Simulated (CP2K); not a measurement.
# CH5BO2 (methylboronic acid) at AM1

Aim: the energy change on altering one bond length of CH5BO2 (methylboronic acid) at AM1, from 2 runs. 

The results are computed with CP2K 2026.2.

3 further runs of the same task are left out: 1 that didn't finish, 2 set aside as unsound or not needed.

## 1. Starting point

The species is CH5BO2 (9 atoms), meant as a singlet with charge 0. As SMILES, `CB(O)O`. The shape is that of a GFN2-xTB optimisation. This is one conformer, not always the lowest.

Bond lengths: C1–B2 1.589 Å, B2–O3 1.357 Å, B2–O4 1.357 Å, C1–H5 1.085 Å, C1–H6 1.087 Å, C1–H7 1.084 Å, O3–H8 0.957 Å, O4–H9 0.958 Å. Some angles: C1–B2–O3 118.6°, C1–B2–O4 118.5°, O3–B2–O4 122.9°, B2–C1–H5 111.3°, B2–C1–H6 110.3°, B2–C1–H7 111.5°, B2–O3–H8 117.3°, B2–O4–H9 117.4°, H5–C1–H6 107.0°, H5–C1–H7 108.7°.

## 2. The energy at AM1

File molecule.pdb:

```
HETATM    1 C    MOL A   1       0.629   0.549  -0.935  1.00  0.00           C
HETATM    2 B    MOL A   1      -0.163  -0.153   0.250  1.00  0.00           B
HETATM    3 O    MOL A   1      -1.362  -0.728  -0.022  1.00  0.00           O
HETATM    4 O    MOL A   1       0.388  -0.148   1.490  1.00  0.00           O
HETATM    5 H    MOL A   1       0.606  -0.054  -1.837  1.00  0.00           H
HETATM    6 H    MOL A   1       0.172   1.504  -1.180  1.00  0.00           H
HETATM    7 H    MOL A   1       1.663   0.736  -0.667  1.00  0.00           H
HETATM    8 H    MOL A   1      -1.827  -1.139   0.707  1.00  0.00           H
HETATM    9 H    MOL A   1      -0.107  -0.568   2.194  1.00  0.00           H
END
```

File qs.inp:

```
&GLOBAL
  PROJECT qs
  RUN_TYPE ENERGY
  PRINT_LEVEL MEDIUM
&END GLOBAL

&FORCE_EVAL
  METHOD Quickstep
  &DFT
    CHARGE 0
    MULTIPLICITY 1
    &QS
      METHOD AM1
      EPS_DEFAULT 1.0E-10
      &SE
        &COULOMB
          CUTOFF [angstrom] 50
          RC_RANGE [angstrom] 0
        &END COULOMB
        &EXCHANGE
          CUTOFF [angstrom] 50
          RC_RANGE [angstrom] 0
        &END EXCHANGE
      &END SE
    &END QS
    &POISSON
      PERIODIC NONE
      POISSON_SOLVER ANALYTIC
    &END POISSON
    &SCF
      SCF_GUESS ATOMIC
      EPS_SCF 1.0E-07
      MAX_SCF 80
      ADDED_MOS 4
      &DIAGONALIZATION
        ALGORITHM STANDARD
      &END DIAGONALIZATION
      &MIXING
        METHOD DIRECT_P_MIXING
        ALPHA 0.4
      &END MIXING
    &END SCF
    ! extra output
    &PRINT
      &MOMENTS
        PERIODIC F
        REFERENCE COM
        MAX_MOMENT 1
      &END MOMENTS
      &MO ON
        ENERGIES T
        OCCUPATION_NUMBERS T
        NDIGITS 6
        &EACH
          QS_SCF 0
        &END EACH
        ADD_LAST NUMERIC
      &END MO
      &HIRSHFELD OFF
      &END HIRSHFELD
    &END PRINT
  &END DFT
  &SUBSYS
    ! vacuum box
    &CELL
      ABC [angstrom] 13.5 12.6 14
      PERIODIC NONE
    &END CELL
    &TOPOLOGY
      COORD_FILE_NAME molecule.pdb
      COORD_FILE_FORMAT PDB
      CONN_FILE_FORMAT OFF
      &CENTER_COORDINATES
      &END CENTER_COORDINATES
    &END TOPOLOGY
  &END SUBSYS
&END FORCE_EVAL
```

Started as:

```sh
OMP_NUM_THREADS=1 cp2k.psmp -i qs.inp -o qs.out
```

Output:

```text
CP2K| version string:                                       CP2K version 2026.2
[...]
 GLOBAL| Method name                                                        CP2K
[...]
 GLOBAL| Run type                                                         ENERGY
[...]
                             - Atoms:                                          9
[...]
                             - Spherical basis functions:                     21
[...]
 Number of electrons:                                                         24
[...]
     1 P_Mix/Diag. 0.40E+00    0.0     0.79294128       -26.8552587963 -2.69E+01
[...]
    16 DIIS/Diag.  0.89E-07    0.0     0.00000006       -33.4708324372 -1.04E-12
  *** SCF run converged in    16 steps ***
  Core-core repulsion energy [eV]:                           1504.37274709920212
  Core Hamiltonian energy [eV]:                             -1482.59476746402993
  Two-electron integral energy [eV]:                        -1865.13129816727655
  Electronic energy [eV]:                                   -2415.16041654766786
  Total energy [eV]:                                         -910.78766944846598
  Atomic reference energy [eV]:                               903.47146052528888
  Heat of formation [kcal/mol]:                              -168.71579918841368
[...]
 SE_DIPOLE| Moment [Debye]          0.85067998       0.67875485      -1.21747726
 SE_DIPOLE| Derivative [a.u.]       0.00000000       0.00000000       0.00000000
 ENERGY| Total FORCE_EVAL ( QS ) energy [hartree]            -33.470832437249285
[...]
```

Wall time 0.33 s (1 thread of Arm Neoverse V2, shared host).

## 3. The distorted shape, same level

File molecule.pdb:

```
HETATM    1 C    MOL A   1       0.675   0.590  -1.008  1.00  0.00           C
HETATM    2 B    MOL A   1      -0.116  -0.112   0.177  1.00  0.00           B
HETATM    3 O    MOL A   1      -1.315  -0.687  -0.095  1.00  0.00           O
HETATM    4 O    MOL A   1       0.435  -0.106   1.417  1.00  0.00           O
HETATM    5 H    MOL A   1       0.653  -0.013  -1.910  1.00  0.00           H
HETATM    6 H    MOL A   1       0.218   1.546  -1.253  1.00  0.00           H
HETATM    7 H    MOL A   1       1.710   0.777  -0.740  1.00  0.00           H
HETATM    8 H    MOL A   1      -1.827  -1.139   0.707  1.00  0.00           H
HETATM    9 H    MOL A   1      -0.061  -0.526   2.121  1.00  0.00           H
END
```

File run.inp:

```
&FORCE_EVAL
  METHOD QUICKSTEP
  &DFT
    CHARGE 0
    MULTIPLICITY 1
    ! Quickstep
    &QS
      METHOD AM1
      EPS_DEFAULT 1.0E-10
      &SE
        &COULOMB
          CUTOFF [angstrom] 50
          RC_RANGE [angstrom] 0
        &END COULOMB
        &EXCHANGE
          CUTOFF [angstrom] 50
          RC_RANGE [angstrom] 0
        &END EXCHANGE
      &END SE
    &END QS
    &POISSON
      PERIODIC NONE
      POISSON_SOLVER ANALYTIC
    &END POISSON
    ! self-consistent field
    &SCF
      SCF_GUESS ATOMIC
      EPS_SCF 1.0E-07
      MAX_SCF 80
      ADDED_MOS 4
      &DIAGONALIZATION
        ALGORITHM STANDARD
      &END DIAGONALIZATION
      &MIXING
        METHOD DIRECT_P_MIXING
        ALPHA 0.4
      &END MIXING
    &END SCF
    &PRINT
      &MOMENTS
        PERIODIC F
        REFERENCE COM
        MAX_MOMENT 1
      &END MOMENTS
      &MO ON
        ENERGIES T
        OCCUPATION_NUMBERS T
        NDIGITS 6
        &EACH
          QS_SCF 0
        &END EACH
        ADD_LAST NUMERIC
      &END MO
      &HIRSHFELD OFF
      &END HIRSHFELD
    &END PRINT
  &END DFT
  ! atoms, cell and kinds
  &SUBSYS
    ! box in angstrom
    &CELL
      ABC [angstrom] 13.5 12.7 14
      PERIODIC NONE
    &END CELL
    &TOPOLOGY
      COORD_FILE_NAME molecule.pdb
      COORD_FILE_FORMAT PDB
      CONN_FILE_FORMAT OFF
      &CENTER_COORDINATES
      &END CENTER_COORDINATES
    &END TOPOLOGY
  &END SUBSYS
&END FORCE_EVAL

&GLOBAL
  PROJECT run
  RUN_TYPE ENERGY
  PRINT_LEVEL MEDIUM
&END GLOBAL
```

Started as:

```sh
OMP_NUM_THREADS=1 cp2k.psmp -i run.inp > run.out 2>&1
```

Output:

```text
CP2K| version string:                                       CP2K version 2026.2
[...]
 GLOBAL| Method name                                                        CP2K
[...]
 GLOBAL| Run type                                                         ENERGY
[...]
                             - Atoms:                                          9
[...]
                             - Spherical basis functions:                     21
[...]
 Number of electrons:                                                         24
[...]
     1 P_Mix/Diag. 0.40E+00    0.0     0.79312585       -26.9161321605 -2.69E+01
[...]
    16 DIIS/Diag.  0.89E-07    0.0     0.00000008       -33.4642779930 -1.17E-12
  *** SCF run converged in    16 steps ***
  Core-core repulsion energy [eV]:                           1498.43632567689701
  Core Hamiltonian energy [eV]:                             -1481.34659440394057
  Two-electron integral energy [eV]:                        -1855.39809044386357
  Electronic energy [eV]:                                   -2409.04563962587281
  Total energy [eV]:                                         -910.60931394897534
  Atomic reference energy [eV]:                               903.47146052528888
  Heat of formation [kcal/mol]:                              -164.60282333545695
[...]
 SE_DIPOLE| Moment [Debye]          0.92487125       0.73033212      -1.27252628
 SE_DIPOLE| Derivative [a.u.]       0.00000000       0.00000000       0.00000000
 ENERGY| Total FORCE_EVAL ( QS ) energy [hartree]            -33.464277992961158
[...]
```

It took 0.24 s on 1 thread of Arm Neoverse V2, shared host.

## 4. Summary of results

Level: AM1.

```
                                                         quantity            value
                                        first shape: total energy     -33.47083 Eh
                                       first shape: dipole moment           1.63 D
                                         first shape: HOMO energy        -12.50 eV
                                         first shape: LUMO energy          2.36 eV
                                       first shape: HOMO–LUMO gap         14.86 eV
                                   first shape: heat of formation  -168.7 kcal/mol
                                    distorted shape: total energy     -33.46428 Eh
                                   distorted shape: dipole moment           1.73 D
                                     distorted shape: HOMO energy        -12.43 eV
                                     distorted shape: LUMO energy          2.28 eV
                                   distorted shape: HOMO–LUMO gap         14.71 eV
                               distorted shape: heat of formation  -164.6 kcal/mol
energy change with the O3–H8 bond stretched from 0.957 to 1.053 Å         0.178 eV
```

In words: With the O3–H8 bond stretched from 0.957 to 1.053 Å the energy rises by 0.18 eV (17.2 kJ/mol). The first shape isn't relaxed at this level, so the change isn't measured from a minimum.
